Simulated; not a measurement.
# HgRu2: a trial structure relaxed

Aim: relax HgRu2 from this start, ThCu2 type (P6/mmm, No. 191), and see where it ends.

Method: DFT PBE, scalar-relativistic, plane waves, PAW.

### Step 1. The system as given

It takes space group P6/mmm (No. 191, hexagonal). The conventional cell has a = 4.168 Å, b = 4.168 Å, c = 3.291 Å, α = 90.00°, β = 90.00°, γ = 120.00°. Around Hg (site symmetry 6/mmm) lie 12 Ru at 2.92 Å and 2 Hg at 3.29 Å. Ru (site symmetry -6m2) has 3 Ru at 2.41 Å as nearest neighbours.

Coordinates:

```
CELL_PARAMETERS angstrom
4.16804 0.00000 0.00000
-2.08402 3.60963 0.00000
0.00000 0.00000 3.29056
ATOMIC_POSITIONS crystal
Hg 0.00000 0.00000 0.00000
Ru 0.33333 0.66667 0.50000
Ru 0.66667 0.33333 0.50000
```

### Step 2. Quick check of gap, pressure and forces

Input file input.yaml:

```yaml
crystal:
  lattice:
    - [4.1680416069, 0.0, 0.0]
    - [-2.0840208034, 3.6096299157, 0.0]
    - [0.0, 0.0, 3.2905594942]
  atoms:
    - { symbol: Hg, position: [0.0, 0.0, 0.0] }
    - { symbol: Ru, position: [0.3333333333, 0.6666666667, 0.5] }
    - { symbol: Ru, position: [0.6666666667, 0.3333333333, 0.5] }
basis:
  ecutwfc: 420
kpoints:
  mp_grid: { grid: [6, 6, 6] }
hamiltonian:
  xc: pbe
scf:
  occupations: { method: gaussian, width: 0.1 }
  lower_state_search: "off"
output:
  forces: true
  stress: true
  eigenvalues: true
```

Launch:

```console
> dft run input.yaml --threads 1 --pin off --max-ram 2560MiB --backend cpu --events-out ev --progress --plain --runs-dir out
```

The program printed, cut to the lines that bear on the results:

```text
Warning: RAYON_NUM_THREADS=1 ignored (pool sized by the plan → 1); use --threads N
[...]
Pseudopotentials: kind: paw
Pseudopotential: Hg, paw, valence charge 20, recommended cutoff 420 eV (normal), Hg.paw
Pseudopotential: Ru, paw, valence charge 16, recommended cutoff 420 eV (normal), Ru.paw
Functional definition: PBE
[...]
Crystal: 3 atoms, lattice volume = 49.507 Å³
Basis set: ecut = 420 eV, 953 PW (Γ), exchange–correlation on 60×60×48 points (8 copies of the dense FFT grid, shifted against one another)
Bands: 32, of which v1, the nominal top of the filled ones, is band 26 counted from 1 (25 counted from 0)
Symmetry: 24 space group operations
Space group: P6/mmm (ITA 191), of the structure as read, at distance tolerance 3.7e-5 Å
[...]
SCF iter   6: F=-25568.601825 eV  HF=-25568.601825 eV  |F-HF|=2.22e-8  |Δ(HF+E_count)|=   8.63e-8  Δρ=1.20e-5  dr2=8.29e-8  ethr=1.92e-10  ⟨swp⟩=5.2  Hψ=3828  notcnv=0
[...]
SCF converged after 6 iterations
Free energy (F): -25568.601825 eV
[...]
E sigma→0 (E₀):  -25568.593302 eV
Entropy (-TS):   -0.017046 eV (-5.682 meV/atom)
Fermi energy:    20.150893 eV
[...]
--- Forces (eV/Å), atoms counted from 1 ---
  atom   1  Hg    -0.00000000     0.00000000     0.00000000
  atom   2  Ru     0.00000000    -0.00000000     0.00000000
  atom   3  Ru    -0.00000000     0.00000000     0.00000000
[...]
--- Stress (GPa, compression-positive) ---
       13.870118       0.000000      -0.000000
       -0.000000      13.870118      -0.000000
       -0.000000      -0.000000      -2.677639
  P = ⅓ Tr σ = 8.3542 GPa (83.542 kbar)
--- Band table (eV; the first three rows and the last of 28) ---
[...]
```

Run time: 1.9 s. Hardware: 1 thread of Arm Neoverse V2, shared host; peak memory 0.33 GiB.

The probe gives pressure 8.4 GPa, largest force 0.00 eV/Å, gap on this mesh none (metal). Stress or forces are large, so a loose relaxation on a coarse mesh comes first.

(Part 1 of 3 ends here.)
